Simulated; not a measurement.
# Ta6GaN: what a guessed cell relaxes into, part 2 of 3

Aim: relax a trial structure of Ta6GaN and see where it ends.

DFT PBE, scalar-relativistic, plane waves, PAW.

### Step 4. Coarse relaxation

input.yaml

```yaml
crystal:
  lattice:
    - [0.0, 4.89186525, 4.89186525]
    - [4.89186525, 0.0, 4.89186525]
    - [4.89186525, 4.89186525, 0.0]
  atoms:
    - { symbol: Ta, position: [0.74093632, 0.25906368, 0.25906368] }
    - { symbol: Ta, position: [0.25906368, 0.74093632, 0.25906368] }
    - { symbol: Ta, position: [0.25906368, 0.25906368, 0.74093632] }
    - { symbol: Ta, position: [0.25906368, 0.74093632, 0.74093632] }
    - { symbol: Ta, position: [0.74093632, 0.25906368, 0.74093632] }
    - { symbol: Ta, position: [0.74093632, 0.74093632, 0.25906368] }
    - { symbol: Ga, position: [0.0, 0.0, 0.0] }
    - { symbol: "N", position: [0.5, 0.5, 0.5] }
basis:
  ecutwfc: 420
kpoints:
  mp_grid: { grid: [4, 4, 4] }
hamiltonian:
  xc: pbe
scf:
  occupations: { method: gaussian, width: 0.1 }
  lower_state_search: "off"
output:
  forces: true
  stress: true
  eigenvalues: true
relax:
  adjacent_minimum: "off"
  f_tol: 0.04
  max_steps: 70
  cell: { stress_tol: 0.4 }
```

Command:

```console
$ dft run input.yaml --threads 1 --pin off --max-ram 2560MiB --backend cpu --events-out ev --progress --plain --runs-dir out
```

Standard output:

```text
Warning: RAYON_NUM_THREADS=1 ignored (pool sized by the plan → 1); use --threads N
Engine: dft, x86_64-unknown-linux-gnu
Pseudopotentials: kind: paw
Pseudopotential: Ta, paw, valence charge 13, recommended cutoff 420 eV (normal), Ta.paw
Pseudopotential: Ga, paw, valence charge 13, recommended cutoff 420 eV (normal), Ga.paw
Pseudopotential: N, paw, valence charge 5, recommended cutoff 420 eV (normal), N.paw
Functional definition: PBE
  parameter kappa = 0.804
  parameter beta = 0.06672455060314922
  exchange = pbe_x(kappa = kappa, mu = beta*pi^2/3)
  correlation = pbe_c(beta = beta)
Crystal: 8 atoms, lattice volume = 234.128 Å³
Basis set: ecut = 420 eV, 4621 PW (Γ), exchange–correlation on 96×96×96 points (8 copies of the dense FFT grid, shifted against one another)
Bands: 58, of which v1, the nominal top of the filled ones, is band 48 counted from 1 (47 counted from 0)
Symmetry: 48 space group operations
Space group: Fm-3m (ITA 225), of the structure as read, at distance tolerance 6.2e-5 Å
k-points: 8 of 64
Non-local potential: Ta, projectors of the file, l = 0: 3, l = 1: 2, l = 2: 2, l = 3: 1
Non-local potential: Ga, projectors of the file, l = 0: 2, l = 1: 2, l = 2: 3, l = 3: 1
Non-local potential: N, projectors of the file, l = 0: 2, l = 1: 2, l = 2: 1
PAW form: soft (Blöchl's): semilocal exchange-correlation on the pseudo side does not see the compensation charge
PAW one-centre angular grid: Ta, 590 points (default); XC on 64 Gauss nodes
PAW one-centre angular grid: Ga, 590 points (default); XC on 64 Gauss nodes
PAW one-centre angular grid: N, 110 points (default); XC on 64 Gauss nodes
Initial density: superposition of atomic densities (neutral atoms: chi_scale 0, normalization atom), corrected by the library's trained network
Initial wavefunctions: pseudopotential atomic-orbital guess
Functional: x = pbe(κ = 0.804, μ = 0.2195149727645171), c = pbe(β = 0.06672455060314922)
SCF iter   1: F=—  HF=-63745.140861 eV  |F-HF|=—  |Δ(HF+E_count)|=         —  Δρ=7.11e-3  dr2=1.33e-1  ethr=1.77e-3  ⟨swp⟩=7.2  Hψ=1855  notcnv=0
preconditioner: auto → LDOS  [metal: Δε(μ)=0.092 eV  Ē_g=6.080 eV  σ=0.100 eV  W_gap=0.43  n_scr=58 (ndim 8)  ℏωp=16.8 eV  f_vac=0.047  D(μ)=9.68/eV (n_scr^D=64)  β→1.0]
SCF iter   2: F=—  HF=-63745.164391 eV  |F-HF|=—  |Δ(HF+E_count)|=   2.35e-2  Δρ=7.76e-3  dr2=1.95e-1  ethr=1.39e-4  ⟨swp⟩=2.8  Hψ=817  notcnv=0  defer=5
SCF iter   3: F=—  HF=-63745.133467 eV  |F-HF|=—  |Δ(HF+E_count)|=   3.09e-2  Δρ=2.56e-3  dr2=1.98e-2  ethr=1.39e-4  ⟨swp⟩=2.6  Hψ=666  notcnv=0  defer=7
SCF iter   4: F=—  HF=-63745.130110 eV  |F-HF|=—  |Δ(HF+E_count)|=   3.36e-3  Δρ=3.44e-4  dr2=3.36e-4  ethr=2.06e-5  ⟨swp⟩=2.0  Hψ=663  notcnv=0  defer=2
SCF iter   5: F=—  HF=-63745.130099 eV  |F-HF|=—  |Δ(HF+E_count)|=   1.12e-5  Δρ=8.23e-5  dr2=1.64e-5  ethr=3.49e-7  ⟨swp⟩=3.0  Hψ=948  notcnv=0  defer=2
SCF iter   6: F=—  HF=-63745.129888 eV  |F-HF|=—  |Δ(HF+E_count)|=   2.11e-4  Δρ=4.33e-5  dr2=3.07e-6  ethr=1.71e-8  ⟨swp⟩=2.0  Hψ=777  notcnv=0  defer=2
SCF iter   7: F=—  HF=-63745.129886 eV  |F-HF|=—  |Δ(HF+E_count)|=   1.52e-6  Δρ=1.07e-5  dr2=6.15e-7  ethr=3.20e-9  ⟨swp⟩=2.0  Hψ=628  notcnv=0  defer=2
SCF iter   8: F=-63745.129886 eV  HF=-63745.129886 eV  |F-HF|=2.49e-8  |Δ(HF+E_count)|=   2.38e-8  Δρ=3.12e-6  dr2=2.44e-8  ethr=1.04e-10  ⟨swp⟩=10.8  Hψ=2185  notcnv=0
SCF 1 converged in 8 iterations: F = -63745.129886 eV  dr2 = 2.44e-8
relax step   1: F+E_penalty+E_count = -63745.12988617 eV  Δ(F+E_penalty+E_count) = +0.000e0 eV  max|allowed force component| = 2.526e0 eV/Å  Δτ_max = 0.0000 Å  P = -19.245 GPa  Ω = 234.128 Å³  (8 SCF iters, dr2 threshold 1.00e-7 eV, accepted)
Crystal: 8 atoms, lattice volume = 201.652 Å³
Basis set: ecut = 420 eV, 3839 PW (Γ), exchange–correlation on 96×96×96 points (8 copies of the dense FFT grid, shifted against one another)
Initial density: handed on by an earlier stage of this run
Initial wavefunctions: those handed on with the density
iter 1 solved again at ethr=2.39e-3 eV; its pass at ethr=3.10e-3 eV (dr2=2.30e0 eV) is discarded
SCF iter   1: F=—  HF=-63750.271065 eV  |F-HF|=—  |Δ(HF+E_count)|=         —  Δρ=2.20e-2  dr2=2.35e0  ethr=2.39e-3  ⟨swp⟩=1.0  Hψ=2419  notcnv=0
preconditioner: auto → LDOS  [metal: Δε(μ)=0.010 eV  Ē_g=6.726 eV  σ=0.100 eV  W_gap=0.06  n_scr=58 (ndim 8)  ℏωp=18.1 eV  f_vac=0.024  D(μ)=13.96/eV (n_scr^D=168)  β→1.0]
SCF iter   2: F=—  HF=-63749.838789 eV  |F-HF|=—  |Δ(HF+E_count)|=   4.32e-1  Δρ=9.35e-3  dr2=1.54e-1  ethr=2.39e-3  ⟨swp⟩=2.9  Hψ=784  notcnv=0
SCF iter   3: F=—  HF=-63749.844473 eV  |F-HF|=—  |Δ(HF+E_count)|=   5.68e-3  Δρ=3.34e-3  dr2=3.37e-2  ethr=1.60e-4  ⟨swp⟩=2.0  Hψ=783  notcnv=0  defer=10
SCF iter   4: F=—  HF=-63749.840292 eV  |F-HF|=—  |Δ(HF+E_count)|=   4.18e-3  Δρ=1.14e-3  dr2=3.57e-3  ethr=3.51e-5  ⟨swp⟩=2.1  Hψ=651  notcnv=0  defer=10
SCF iter   5: F=—  HF=-63749.839248 eV  |F-HF|=—  |Δ(HF+E_count)|=   1.04e-3  Δρ=4.03e-4  dr2=2.70e-4  ethr=3.72e-6  ⟨swp⟩=2.0  Hψ=641  notcnv=0  defer=10
SCF iter   6: F=—  HF=-63749.838975 eV  |F-HF|=—  |Δ(HF+E_count)|=   2.72e-4  Δρ=9.55e-5  dr2=1.48e-5  ethr=2.82e-7  ⟨swp⟩=2.0  Hψ=625  notcnv=0  defer=10
SCF iter   7: F=—  HF=-63749.838979 eV  |F-HF|=—  |Δ(HF+E_count)|=   3.41e-6  Δρ=2.38e-5  dr2=8.83e-7  ethr=1.54e-8  ⟨swp⟩=2.0  Hψ=651  notcnv=0  defer=10
SCF iter   8: F=-63749.838979 eV  HF=-63749.838979 eV  |F-HF|=3.52e-9  |Δ(HF+E_count)|=   1.27e-7  Δρ=5.25e-6  dr2=4.28e-8  ethr=8.33e-10  ⟨swp⟩=10.5  Hψ=2008  notcnv=0
SCF 2 converged in 8 iterations: F = -63749.838979 eV  dr2 = 4.28e-8
relax step   2: F+E_penalty+E_count = -63749.83897903 eV  Δ(F+E_penalty+E_count) = -4.709e0 eV  max|allowed force component| = 1.289e0 eV/Å  Δτ_max = 0.1252 Å  P = -8.668 GPa  Ω = 201.652 Å³  energy of the carried Pulay correction = +1.360e-2 eV  (8 SCF iters, dr2 threshold 8.00e-7 eV, accepted)
Crystal: 8 atoms, lattice volume = 180.948 Å³
Basis set: ecut = 420 eV, 3527 PW (Γ), exchange–correlation on 96×96×96 points (8 copies of the dense FFT grid, shifted against one another)
SCF iter   1: F=—  HF=-63749.969276 eV  |F-HF|=—  |Δ(HF+E_count)|=         —  Δρ=3.04e-2  dr2=4.39e0  ethr=3.10e-3  ⟨swp⟩=10.8  Hψ=1884  notcnv=0
preconditioner: auto → LDOS  [metal: Δε(μ)=0.002 eV  Ē_g=7.381 eV  σ=0.100 eV  W_gap=0.01  n_scr=58 (ndim 8)  ℏωp=19.1 eV  f_vac=0.019  D(μ)=16.97/eV (n_scr^D=180)  β→1.0]
SCF iter   2: F=—  HF=-63749.154347 eV  |F-HF|=—  |Δ(HF+E_count)|=   8.15e-1  Δρ=1.57e-2  dr2=2.90e-1  ethr=3.10e-3  ⟨swp⟩=3.0  Hψ=819  notcnv=0  defer=21
SCF iter   3: F=—  HF=-63749.136295 eV  |F-HF|=—  |Δ(HF+E_count)|=   1.81e-2  Δρ=4.15e-3  dr2=3.67e-2  ethr=3.02e-4  ⟨swp⟩=2.0  Hψ=704  notcnv=0  defer=21
SCF iter   4: F=—  HF=-63749.135072 eV  |F-HF|=—  |Δ(HF+E_count)|=   1.22e-3  Δρ=1.63e-3  dr2=6.85e-3  ethr=3.83e-5  ⟨swp⟩=2.2  Hψ=696  notcnv=0  defer=18
SCF iter   5: F=—  HF=-63749.132987 eV  |F-HF|=—  |Δ(HF+E_count)|=   2.08e-3  Δρ=5.73e-4  dr2=4.63e-4  ethr=7.13e-6  ⟨swp⟩=2.0  Hψ=625  notcnv=0  defer=18
SCF iter   6: F=—  HF=-63749.132559 eV  |F-HF|=—  |Δ(HF+E_count)|=   4.28e-4  Δρ=1.40e-4  dr2=2.68e-5  ethr=4.82e-7  ⟨swp⟩=2.0  Hψ=631  notcnv=0  defer=18
SCF iter   7: F=—  HF=-63749.132564 eV  |F-HF|=—  |Δ(HF+E_count)|=   4.65e-6  Δρ=3.04e-5  dr2=2.09e-6  ethr=2.79e-8  ⟨swp⟩=2.0  Hψ=629  notcnv=0  defer=18
SCF iter   8: F=-63749.132564 eV  HF=-63749.132564 eV  |F-HF|=1.59e-8  |Δ(HF+E_count)|=   2.60e-7  Δρ=6.48e-6  dr2=4.72e-8  ethr=8.33e-10  ⟨swp⟩=14.9  Hψ=2288  notcnv=0
SCF 3 converged in 8 iterations: F = -63749.132564 eV  dr2 = 4.72e-8
relax step   3: F+E_penalty+E_count = -63749.13256375 eV  Δ(F+E_penalty+E_count) = +7.064e-1 eV  max|allowed force component| = 3.939e0 eV/Å  Δτ_max = 0.1162 Å  P = +14.959 GPa  Ω = 180.948 Å³  energy of the carried Pulay correction = +2.339e-2 eV  (8 SCF iters, dr2 threshold 8.00e-7 eV, rejected (line search))
[... 13 lines left out ...]
relax step   4: F+E_penalty+E_count = -63750.28826500 eV  Δ(F+E_penalty+E_count) = -4.493e-1 eV  max|allowed force component| = 4.608e-1 eV/Å  Δτ_max = 0.0131 Å  P = -2.679 GPa  Ω = 191.270 Å³  energy of the carried Pulay correction = +1.839e-2 eV  (9 SCF iters, accepted)
[... 11 lines left out ...]
relax step   5: F+E_penalty+E_count = -63750.32991635 eV  Δ(F+E_penalty+E_count) = -4.165e-2 eV  max|allowed force component| = 4.100e-2 eV/Å  Δτ_max = 0.0093 Å  P = +0.490 GPa  Ω = 187.224 Å³  energy of the carried Pulay correction = +2.032e-2 eV  (6 SCF iters, dr2 threshold 8.00e-7 eV, accepted)
[... 9 lines left out ...]
relax step   6: F+E_penalty+E_count = -63750.33070237 eV  Δ(F+E_penalty+E_count) = -7.860e-4 eV  max|allowed force component| = 2.383e-3 eV/Å  Δτ_max = 0.0009 Å  P = +0.013 GPa  Ω = 188.039 Å³  energy of the carried Pulay correction = +1.993e-2 eV  (5 SCF iters, dr2 threshold 6.00e-7 eV, accepted)
Basis set: ecut = 420 eV, 3695 PW (Γ), exchange–correlation on 90×90×90 points (8 copies of the dense FFT grid, shifted against one another)
Initial wavefunctions: pseudopotential atomic-orbital guess (no wavefunctions were taken with the density)
iter 1 solved again at ethr=1.85e-7 eV; its pass at ethr=3.10e-3 eV (dr2=1.77e-4 eV) is discarded
SCF iter   1: F=—  HF=-63750.322306 eV  |F-HF|=—  |Δ(HF+E_count)|=         —  Δρ=2.48e-4  dr2=1.68e-5  ethr=1.85e-7  ⟨swp⟩=4.0  Hψ=3048  notcnv=0
preconditioner: auto → LDOS  [insulator: Δε(μ)=0.116 eV  Ē_g=7.072 eV  σ=0.100 eV  W_gap=0.52  n_scr=58 (ndim 8)  ℏωp=18.8 eV  f_vac=0.025  D(μ)=9.46/eV (n_scr^D=88)  ε∞_Penn≈8.0  β→1.0]
SCF iter   2: F=—  HF=-63750.322328 eV  |F-HF|=—  |Δ(HF+E_count)|=   2.22e-5  Δρ=9.62e-5  dr2=1.46e-5  ethr=1.75e-8  ⟨swp⟩=2.0  Hψ=652  notcnv=0
SCF iter   3: F=—  HF=-63750.322315 eV  |F-HF|=—  |Δ(HF+E_count)|=   1.30e-5  Δρ=4.79e-5  dr2=2.65e-6  ethr=1.52e-8  ⟨swp⟩=2.0  Hψ=647  notcnv=0
SCF iter   4: F=—  HF=-63750.322478 eV  |F-HF|=—  |Δ(HF+E_count)|=   1.63e-4  Δρ=1.37e-5  dr2=3.32e-7  ethr=2.76e-9  ⟨swp⟩=2.0  Hψ=614  notcnv=0
SCF iter   5: F=—  HF=-63750.322478 eV  |F-HF|=—  |Δ(HF+E_count)|=   1.04e-7  Δρ=2.30e-6  dr2=7.42e-9  ethr=3.46e-10  ⟨swp⟩=2.0  Hψ=626  notcnv=0
SCF iter   6: F=-63750.322478 eV  HF=-63750.322478 eV  |F-HF|=2.11e-10  |Δ(HF+E_count)|=   1.14e-9  Δρ=3.91e-7  dr2=2.93e-10  ethr=5.33e-12  ⟨swp⟩=7.2  Hψ=1804  notcnv=0
SCF 7 converged in 6 iterations: F = -63750.322478 eV  dr2 = 2.93e-10
relax step   7: F+E_penalty+E_count = -63750.32247767 eV  Δ(F+E_penalty+E_count) = +8.225e-3 eV  max|allowed force component| = 2.300e-3 eV/Å  Δτ_max = 0.0000 Å  P = -0.056 GPa  Ω = 188.039 Å³  stress off target by 5.65e-2 GPa  SCF on the basis re-selected at this cell (its energy is not comparable with the rows above)  (6 SCF iters)
basis re-selected at this cell: Δ(F+E_penalty+E_count) = +8.225e-3 eV, ΔP = -0.070 GPa vs the last step (what re-selecting the basis moved, of the pressure what is left beyond the Pulay correction that the steps carried, after the strain that the cell walked since its last selection, with what the two solves' SCF thresholds leave and, on support functions, any second-order correction that the steps lacked; it is no measure of the basis error at this ecutwfc). The dense FFT grid was sized anew with the basis: this SCF ran on 45×45×45 points, the steps before it on 48×48×48, so part of this shift can come from that change (see relax.cell in the input reference). This SCF's stress stands 5.65e-2 GPa from its target on what of the cell is left free (relax.cell.stress_tol is 4.00e-1 GPa) and its largest allowed force component is 2.30e-3 eV/Å (relax.f_tol is 4.00e-2 eV/Å): within both
SCF converged after 6 iterations
Free energy (F): -63750.322478 eV
Harris-Foulkes:  -63750.322478 eV  (|F-HF|=2.11e-10)
Internal energy: -63750.275179 eV  (E = F + TS)
E sigma→0 (E₀):  -63750.298828 eV
Entropy (-TS):   -0.047298 eV (-5.912 meV/atom)
Fermi energy:    11.118099 eV
--- Per-component energies (eV) ---
  E_band       = -1275.695960
  E_kinetic    = 2431.135217
  E_local      = -8860.589810  (includes V_loc(G=0)·N_el)
  E_nonlocal   = 549.692648
  E_hartree    = 3519.410679
  E_xc         = -1431.180340
  E_vxc        = -1346.660801  (∫ρ·V_xc dr)
  E_paw        = -52484.287403  (= ΣΔE_a)
  E_vpaw       = -1088.095647  (= ΣTr[D̂ρ^β])
  E_aug_tail   = 0.000753  (compensation charges beyond the density's cutoff)
  E_ewald      = -7474.456924
  E_smearing   = -0.047298  (= −TS)
  E_closure    = 0.000000  (closes the sum)
  Σ components = -63750.322478   (vs F -63750.322478, Δ=0.00e0)
--- Forces (eV/Å), atoms counted from 1 ---
  atom   1  Ta     0.00229996     0.00000000    -0.00000000
  atom   2  Ta     0.00000000     0.00229996     0.00000000
  atom   3  Ta    -0.00000000     0.00000000     0.00229996
  atom   4  Ta    -0.00229996    -0.00000000    -0.00000000
  atom   5  Ta    -0.00000000    -0.00229996    -0.00000000
  atom   6  Ta    -0.00000000    -0.00000000    -0.00229996
  atom   7  Ga    -0.00000000     0.00000000    -0.00000000
  atom   8  N      0.00000000    -0.00000000     0.00000000
  max |Σ_I F_I| component: 3.08e-17 eV/Å
--- Stress (GPa, compression-positive) ---
       -0.056499       0.000000       0.000000
        0.000000      -0.056499       0.000000
        0.000000       0.000000      -0.056499
  P = ⅓ Tr σ = -0.0565 GPa (-0.565 kbar)
--- Band table (eV; the first three rows and the last of 8) ---
  k-point 0: bands = ["-57.0348", "-56.9877", "-56.9877", "-56.9877", "-56.9644", "-56.9644", "-24.2457", "-23.8311", "-23.8311", "-23.8311", "-23.6673", "-23.6673", "-23.6673", "-23.4124", "-23.4124", "-23.4124", "-23.3549", "-23.3549", "-23.2884", "-23.2884", "-23.2884", "-23.2451", "-23.2451", "-23.2451", "-5.7221", "-3.3280", "-3.3280", "-3.2208", "-3.2208", "-3.2208", "3.5856", "3.5856", "3.5856", "3.7739", "7.2350", "8.8643", "8.8643", "8.8643", "9.0187", "9.2912", "9.2912", "9.5222", "9.5222", "9.5222", "11.1755", "11.1755", "11.1755", "11.2880", "11.2880", "11.2880", "12.1697", "12.1697", "12.1697", "13.4142", "13.4142", "13.4142", "13.7421", "13.7421"]
  k-point 1: bands = ["-57.0334", "-56.9890", "-56.9870", "-56.9870", "-56.9651", "-56.9651", "-24.2189", "-23.8396", "-23.8083", "-23.8083", "-23.6572", "-23.6547", "-23.6547", "-23.4214", "-23.4214", "-23.4035", "-23.3683", "-23.3683", "-23.3218", "-23.2935", "-23.2935", "-23.2557", "-23.2557", "-23.2542", "-5.6801", "-3.3331", "-3.3331", "-3.2206", "-3.2202", "-3.2202", "2.7925", "3.7905", "3.7905", "4.8261", "7.3279", "8.5043", "8.6191", "8.6191", "9.2142", "9.3442", "9.3442", "9.6828", "9.7293", "9.7293", "10.8651", "10.8651", "10.9034", "11.2380", "11.2380", "11.5182", "11.7539", "11.7539", "11.8748", "12.8897", "13.1878", "13.1878", "13.6797", "13.6797"]
  k-point 2: bands = ["-57.0320", "-56.9905", "-56.9864", "-56.9864", "-56.9657", "-56.9657", "-24.1897", "-23.8497", "-23.7829", "-23.7829", "-23.6444", "-23.6408", "-23.6408", "-23.4326", "-23.4326", "-23.3934", "-23.3857", "-23.3857", "-23.3586", "-23.2985", "-23.2985", "-23.2647", "-23.2644", "-23.2644", "-5.6373", "-3.3382", "-3.3382", "-3.2204", "-3.2196", "-3.2196", "2.4523", "4.0282", "4.0282", "5.6223", "7.0606", "8.1529", "8.1529", "8.7595", "8.9226", "9.7921", "9.7921", "9.8459", "10.1723", "10.1723", "10.2926", "10.2926", "10.5736", "10.9922", "10.9922", "11.5099", "11.5099", "11.6420", "12.0850", "12.3875", "13.0926", "13.0926", "13.3348", "13.3348"]
  k-point 7: bands = ["-57.0311", "-56.9879", "-56.9877", "-56.9877", "-56.9670", "-56.9653", "-24.1742", "-23.8059", "-23.7883", "-23.7883", "-23.6439", "-23.6439", "-23.6163", "-23.4328", "-23.4208", "-23.4208", "-23.4200", "-23.3608", "-23.3314", "-23.3314", "-23.3109", "-23.2930", "-23.2672", "-23.2672", "-5.6468", "-3.3347", "-3.2888", "-3.2198", "-3.2198", "-3.2187", "2.9983", "3.8577", "3.8577", "4.8192", "7.7470", "8.2264", "8.2264", "9.2409", "9.3003", "9.3810", "9.3810", "9.6818", "10.1733", "10.1733", "10.2835", "10.7642", "10.7642", "11.0113", "11.0221", "11.0221", "11.1378", "11.8173", "11.9350", "12.2643", "13.4327", "13.4327", "13.4494", "13.5645"]
--- Relaxed structure (6 steps of the walk, 5 accepted, 1 SCFs on fresh bases) ---
  F+E_penalty+E_count = -63750.32247767 eV   max|allowed force component| = 2.300e-3 eV/Å   (the final SCF, on the basis selected at the relaxed cell)
  cell:  # Å, volume = 188.0386 Å³
    - [1.4235195726350837e-33, 4.54714714851769, 4.54714714851769]
    - [4.54714714851769, 8.05705691756737e-34, 4.54714714851769]
    - [4.54714714851769, 4.54714714851769, 1.4840271045808405e-33]
  atoms:
    - { symbol: Ta, position: [0.7257550645917208, 0.27424493540827916, 0.2742449354082792] }
    - { symbol: Ta, position: [0.27424493540827916, 0.7257550645917208, 0.2742449354082792] }
    - { symbol: Ta, position: [0.27424493540827916, 0.27424493540827916, 0.7257550645917208] }
    - { symbol: Ta, position: [0.2742449354082791, 0.7257550645917209, 0.7257550645917208] }
    - { symbol: Ta, position: [0.7257550645917209, 0.2742449354082791, 0.7257550645917208] }
    - { symbol: Ta, position: [0.7257550645917209, 0.7257550645917209, 0.2742449354082791] }
    - { symbol: Ga, position: [-1.3298021720677946e-19, -4.432673906892703e-19, 2.659604344135608e-19] }
    - { symbol: N, position: [0.5, 0.5, 0.5] }
```

Wall time 1.9 min (1 thread of Intel Xeon at 2.50GHz (Skylake/Cascade Lake), shared host); peak memory 0.56 GiB.

The steps of the relaxation:

| step | energy from step 1 (eV/cell) | largest force component (eV/Å) | pressure (GPa) | volume (Å³) |
| --- | --- | --- | --- | --- |
| 1 | 0.0000 | 2.5258 | -19.24 | 234.13 |
| 2 | -4.7091 | 1.2895 | -8.67 | 201.65 |
| 3 | -4.0027 | 3.9395 | 14.96 | 180.95 |
| 4 | -5.1584 | 0.4608 | -2.68 | 191.27 |
| 5 | -5.2000 | 0.0410 | 0.49 | 187.22 |
| 6 | -5.2008 | 0.0024 | 0.01 | 188.04 |
| 7 | -5.1926 | 0.0023 | -0.06 | 188.04 |

Step 1 is the start. Step 7 repeats the geometry before it on a plane-wave basis chosen anew for that cell, so its energy need not be comparable with the rows above. Step 3 was tried and not accepted.

Lengths and angles in the start's conventional setting:

|  | before | after | change |
| --- | --- | --- | --- |
| a (Å) | 9.784 | 9.094 | -7.0 % |
| b (Å) | 9.784 | 9.094 | -7.0 % |
| c (Å) | 9.784 | 9.094 | -7.0 % |
| volume (Å³/atom) | 29.27 | 23.50 | -19.7 % |
| shortest distance (Å) | 2.357 | 2.053 | -12.9 % |
| space group (0.01 Å) | Fm-3m | Fm-3m | same |

Forces and stress were held to the start's 48 operations: a distortion of lower symmetry was not tested.

(Part 2 of 3 ends here.)
